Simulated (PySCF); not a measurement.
# C6H7N (2-cyclopentene-1-carbonitrile): levels of theory compared

We compute a comparison of 6 runs (HF/STO-3G, HF/3-21G, B2PLYP/6-31G*, B3LYP/6-31G*, wB97M-V/6-31G*, SCS-MP2/6-31G*) of C6H7N (2-cyclopentene-1-carbonitrile). 

The calculation is run with PySCF 2.14.0.

1 further run of the same task is left out (set aside as unsound or not needed).

**1. Starting point**

C6H7N has 14 atoms, charge 0, and is taken as a singlet. As SMILES, `N#CC1C=CCC1`. The C7–H13 distance was set to 1.961 Å, away from the relaxed value. At this shape a bond of the SMILES string is far longer than usual.

Bond lengths: N1–C2 1.144 Å, C2–C3 1.445 Å, C3–C4 1.510 Å, C4–C5 1.321 Å, C5–C6 1.498 Å, C3–C7 1.547 Å, C6–C7 1.538 Å, C3–H8 1.096 Å, C4–H9 1.076 Å, C5–H10 1.076 Å, C6–H11 1.094 Å, C6–H12 1.091 Å, C7–H14 1.090 Å. Some angles: N1–C2–C3 179.0°, C2–C3–C4 109.4°, C2–C3–C7 111.4°, C4–C3–C7 103.6°, C3–C4–C5 111.7°, C4–C5–C6 112.6°, C5–C6–C7 103.9°, C3–C7–C6 105.4°, C2–C3–H8 107.8°, C4–C3–H8 112.3°.

**2. The energy at HF/STO-3G (run 1)**

The input, run.py:

```python
from pyscf import gto, scf

mol = gto.Mole()
mol.atom = [
    ('N', (1.357568, 0.049355, 2.304089)),
    ('C', (0.360448, 0.043545, 1.744279)),
    ('C', (-0.888112, 0.045245, 1.017409)),
    ('C', (-1.317852, 1.470295, 0.760229)),
    ('C', (-1.184142, 1.797495, -0.512301)),
    ('C', (-0.653592, 0.669665, -1.344091)),
    ('C', (-0.715502, -0.545035, -0.402491)),
    ('H', (-1.622512, -0.508685, 1.612479)),
    ('H', (-1.650182, 2.103165, 1.563809)),
    ('H', (-1.403862, 2.758595, -0.943351)),
    ('H', (0.373278, 0.888805, -1.649871)),
    ('H', (-1.241942, 0.517475, -2.249971)),
    ('H', (0.890130, -1.663560, -0.528890)),
    ('H', (-1.580952, -1.163595, -0.641001)),
]
mol.basis = 'sto-3g'
mol.spin = 0
mol.verbose = 4
mol.max_memory = 1860
mol.build()

calc0 = scf.RHF(mol)
calc0.conv_tol = 1e-10
calc0.kernel()
if not calc0.converged:
    calc0 = calc0.newton().run(calc0.mo_coeff, calc0.mo_occ)

etot = calc0.e_tot
print('E(%s) = %.9f' % ('HF', etot))
```

Launch:

```bash
$ OMP_NUM_THREADS=1 python run.py
```

The program printed:

```text
PySCF version 2.14.0

[... 72 lines left out ...]
converged SCF energy = -281.997084779681
E(HF) = -281.997084780
```

Wall time 1.7 s (1 thread of Intel Xeon at 2.70GHz, shared host); peak memory 0.1 GiB.

**3. A single-point energy at HF/3-21G (run 2)**

The input, run.py:

```python
from pyscf import gto

system = gto.M(
    atom='''
N        1.357568       0.049355       2.304089
C        0.360448       0.043545       1.744279
C       -0.888112       0.045245       1.017409
C       -1.317852       1.470295       0.760229
C       -1.184142       1.797495      -0.512301
C       -0.653592       0.669665      -1.344091
C       -0.715502      -0.545035      -0.402491
H       -1.622512      -0.508685       1.612479
H       -1.650182       2.103165       1.563809
H       -1.403862       2.758595      -0.943351
H        0.373278       0.888805      -1.649871
H       -1.241942       0.517475      -2.249971
H        0.890130      -1.663560      -0.528890
H       -1.580952      -1.163595      -0.641001
''',
    basis='3-21g',
    max_memory=1860,
    charge=0,
    verbose=4,
)

mf = system.RHF()
mf.conv_tol = 1e-10
mf.kernel()
if not mf.converged:
    mf = mf.newton().run(mf.mo_coeff, mf.mo_occ)

energy = mf.e_tot
print('E = %.10f Eh' % energy)
```

Launch:

```bash
$ OMP_NUM_THREADS=1 python run.py
```

The program printed:

```text
PySCF version 2.14.0

[... 74 lines left out ...]
converged SCF energy = -283.971722572109
E = -283.9717225721 Eh
```

Run time: 2.3 s. Hardware: 1 thread of Intel Xeon at 2.70GHz, shared host; peak memory 0.15 GiB.

Runs 3 to 4 aren't shown in full; the table further down has their settings and results.

**4. A single-point energy at wB97M-V/6-31G(d) (spherical functions) (run 5)**

The input, start.xyz:

```xyz
14
C6H7N
N      1.357568     0.049355     2.304089
C      0.360448     0.043545     1.744279
C     -0.888112     0.045245     1.017409
C     -1.317852     1.470295     0.760229
C     -1.184142     1.797495    -0.512301
C     -0.653592     0.669665    -1.344091
C     -0.715502    -0.545035    -0.402491
H     -1.622512    -0.508685     1.612479
H     -1.650182     2.103165     1.563809
H     -1.403862     2.758595    -0.943351
H      0.373278     0.888805    -1.649871
H     -1.241942     0.517475    -2.249971
H      0.890130    -1.663560    -0.528890
H     -1.580952    -1.163595    -0.641001
```

The input, calc.py:

```python
from pyscf import gto, dft

system = gto.M(
    atom='start.xyz',
    spin=0,
    basis='6-31g*',
    charge=0,
    max_memory=1860,
    verbose=3,
)

ks = dft.RKS(system)
ks.xc = 'wb97m-v'
ks.nlcgrids.level = 1
ks.conv_tol = 1e-10
ks.grids.level = 5
ks.kernel()
if not ks.converged:
    ks = ks.newton().run(ks.mo_coeff, ks.mo_occ)

e_tot = ks.e_tot
print('Final energy', e_tot)
```

Launch:

```bash
$ OMP_NUM_THREADS=1 python calc.py
```

The program printed:

```text
converged SCF energy = -287.309792723314
Final energy -287.30979272331376
```

Wall time 6.4 min (1 thread of Intel Xeon at 2.70GHz, shared host); peak memory 0.7 GiB.

**5. The energy at SCS-MP2/6-31G(d) (spherical functions) (run 6)**

Changes to start.xyz since step 4:

```diff
@@ -1,3 +1,3 @@
 14
-C6H7N
+
 N      1.357568     0.049355     2.304089
```

The input, job.py:

```python
from pyscf import gto, mp

mol = gto.Mole()
mol.atom = 'start.xyz'
mol.basis = '6-31g*'
mol.spin = 0
mol.verbose = 4
mol.max_memory = 1860
mol.build()

mf = mol.RHF()
mf.conv_tol = 1e-10
mf.kernel()
if not mf.converged:
    mf = mf.newton().run(mf.mo_coeff, mf.mo_occ)

pt = mp.MP2(mf, frozen=7).run()
e_final = mf.e_tot + 1.2 * pt.e_corr_os + pt.e_corr_ss / 3
print(f'total energy: {e_final:.8f} hartree')
```

Launch:

```bash
$ OMP_NUM_THREADS=1 python job.py
```

The program printed:

```text
PySCF version 2.14.0

[... 74 lines left out ...]
converged SCF energy = -285.561628979005
[... 1 line left out ...]
******** <class 'pyscf.mp.mp2.RMP2'> ********
nocc = 18, nmo = 105
frozen orbitals 7
E(RMP2) = -286.483622620111  E_corr = -0.921993641105663
E(SCS-RMP2) = -286.465531540304  E_corr = -0.903902561299329
E_corr(same-spin) = -0.233642086185539
E_corr(oppo-spin) = -0.688351554920124
total energy: -286.46553154 hartree
```

Wall time 5.7 s (1 thread of Intel Xeon at 2.70GHz, shared host); peak memory 0.36 GiB.

**6. All runs side by side**

| run | level | frozen core orbitals | integration grid | energy (Eh) | dipole moment (D) of the reference | HOMO energy (eV) | LUMO energy (eV) | wall time |
| --- | --- | --- | --- | --- | --- | --- | --- | --- |
| 1 | HF/STO-3G | – | – | -281.997085 | 3.56 | -8.24 | 5.33 | 1.7 s |
| 2 | HF/3-21G | – | – | -283.971723 | 4.78 | -10.14 | 2.36 | 2.3 s |
| 3 | B2PLYP/6-31G* (spherical functions) | 7 | 5 | -287.107857 | 4.81 | -8.59 | -0.26 | 56 s |
| 4 | B3LYP/6-31G* (spherical functions) | – | 5 | -287.431668 | 4.65 | -7.38 | -1.91 | 53 s |
| 5 | wB97M-V/6-31G* (spherical functions) | – | 5 | -287.309793 | 4.56 | -9.80 | 0.42 | 6.4 min |
| 6 | SCS-MP2/6-31G* (spherical functions) | 7 | – | -286.465532 | 5.12 | -10.22 | 2.16 | 5.7 s |

**7. What came out**

| quantity | value |
| --- | --- |
| run 6: total energy | -286.46553 Eh |
| run 6: dipole moment (Hartree–Fock density) | 5.12 D |
| run 6: HOMO energy (Hartree–Fock orbitals) | -10.22 eV |
| run 6: LUMO energy (Hartree–Fock orbitals) | 2.16 eV |
| run 6: HOMO–LUMO gap (Hartree–Fock orbitals) | 12.38 eV |
| run 6: correlation energy (7 core orbitals frozen) | -903.9 mEh |

**Reading.** Over runs 1, 2, 3, 4, 5 the dipole moment (its size) runs from 3.56 D (HF/STO-3G) to 4.81 D (B2PLYP/6-31G*). The two ends differ in method and basis. A double hybrid's value is that of its SCF part. Over runs 1, 2, 3, 4, 5 the HOMO–LUMO gap runs from 5.47 eV (B3LYP/6-31G*) to 13.57 eV (HF/STO-3G). Totals of different functionals can't be ranked against each other. In run 1 the basis is minimal, so the values are rough. In runs 1, 2, 3, 4, 5, 6 a closed-shell determinant meets a far-stretched bond, which it describes badly. All runs together took 8.4 min, the longest 6.4 min.
